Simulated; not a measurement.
# Zn3H2: one candidate structure

Where does Zn3H2 go from the start given, tetradymite type (R-3m, No. 166)?

Computed with an electronic-structure code (DFT PBE, scalar-relativistic, plane waves, PAW, unless a step's input says otherwise).

## 1. The system as given

Symmetry: R-3m, No. 166, trigonal system. The conventional cell has a = 3.017 Å, b = 3.017 Å, c = 20.979 Å, α = 90.00°, β = 90.00°, γ = 120.00°. Around Zn (site symmetry -3m) lie 6 H at 2.23 Å. Zn (site symmetry 3m) has 3 H at 2.11 Å as nearest neighbours. H (site symmetry 3m) has 6 Zn at 2.11 to 2.23 Å as nearest neighbours.

Structure file:

```cif
data_structure
_symmetry_space_group_name_H-M 'R-3m:H'
_symmetry_Int_Tables_number 166
_cell_length_a 3.0172
_cell_length_b 3.0172
_cell_length_c 20.9794
_cell_angle_alpha 90.000
_cell_angle_beta 90.000
_cell_angle_gamma 120.000
_cell_volume 165.40
loop_
_atom_site_label
_atom_site_type_symbol
_atom_site_symmetry_multiplicity
_atom_site_Wyckoff_symbol
_atom_site_fract_x
_atom_site_fract_y
_atom_site_fract_z
_atom_site_occupancy
Zn1 Zn 3 a 0.00000 0.00000 0.00000 1
Zn2 Zn 6 c 0.00000 0.00000 0.20950 1
H1 H 6 c 0.33333 0.66667 0.06667 1
```

## 2. Quick check of gap, pressure and forces

Input file input.yaml:

```yaml
crystal:
  lattice:
    - [1.508602591, 0.870992112, 6.9931382564]
    - [-1.508602591, 0.870992112, 6.9931382564]
    - [0.0, -1.741984224, 6.9931382564]
  atoms:
    - { symbol: Zn, position: [0.0, 0.0, 0.0] }
    - { symbol: Zn, position: [0.2095, 0.2095, 0.2095] }
    - { symbol: Zn, position: [0.7905, 0.7905, 0.7905] }
    - { symbol: H, position: [0.4, 0.4, 0.4] }
    - { symbol: H, position: [0.6, 0.6, 0.6] }
basis:
  ecutwfc: 420
kpoints:
  mp_grid: { grid: [6, 6, 6] }
hamiltonian:
  xc: pbe
scf:
  occupations: { method: gaussian, width: 0.1 }
  lower_state_search: "off"
output:
  forces: true
  stress: true
  eigenvalues: true
```

Started as:

```console
$ dft run input.yaml --threads 1 --pin off --max-ram 2560MiB --backend cpu --events-out ev --progress --plain --runs-dir out
```

The log of the run, shortened:

```text
[...]
SCF converged after 7 iterations
Free energy (F): -9986.536589 eV
[...]
E sigma→0 (E₀):  -9986.534745 eV
Entropy (-TS):   -0.003689 eV (-0.738 meV/atom)
Fermi energy:    9.326230 eV
[...]
--- Forces (eV/Å), atoms counted from 1 ---
  atom   1  Zn    -0.00000000    -0.00000000    -0.00000000
  atom   2  Zn     0.00000000    -0.00000000     1.15449349
  atom   3  Zn     0.00000000     0.00000000    -1.15449349
  atom   4  H      0.00000000    -0.00000000     0.08968989
  atom   5  H      0.00000000     0.00000000    -0.08968989
[...]
--- Stress (GPa, compression-positive) ---
        1.689683      -0.000000       0.000000
       -0.000000       1.689683       0.000000
        0.000000       0.000000       1.746534
  P = ⅓ Tr σ = 1.7086 GPa (17.086 kbar)
--- Band table (eV; the first three rows and the last of 32) ---
  k-point 0: bands = ["-1.5489", "0.6284", "1.4169", "1.4722", "1.4722", "1.6100", "1.6100", "1.7004", "2.0326", "2.0537", "2.0537", "2.2340", "2.2340", "2.3077", "2.3077", "2.4791", "2.4791", "2.7203", "10.5612", "12.2376", "17.9254", "18.4623", "20.7592", "20.7592"]
[...]
```

Wall time 2.3 s (1 thread of Arm Neoverse V2, shared host); peak memory 0.32 GiB.

From the probe: pressure 1.7 GPa, largest force 1.15 eV/Å, gap on this mesh none (metal). Stress or forces are large, so a loose relaxation on a coarse mesh comes first.

(Part 1 of 4 ends here.)
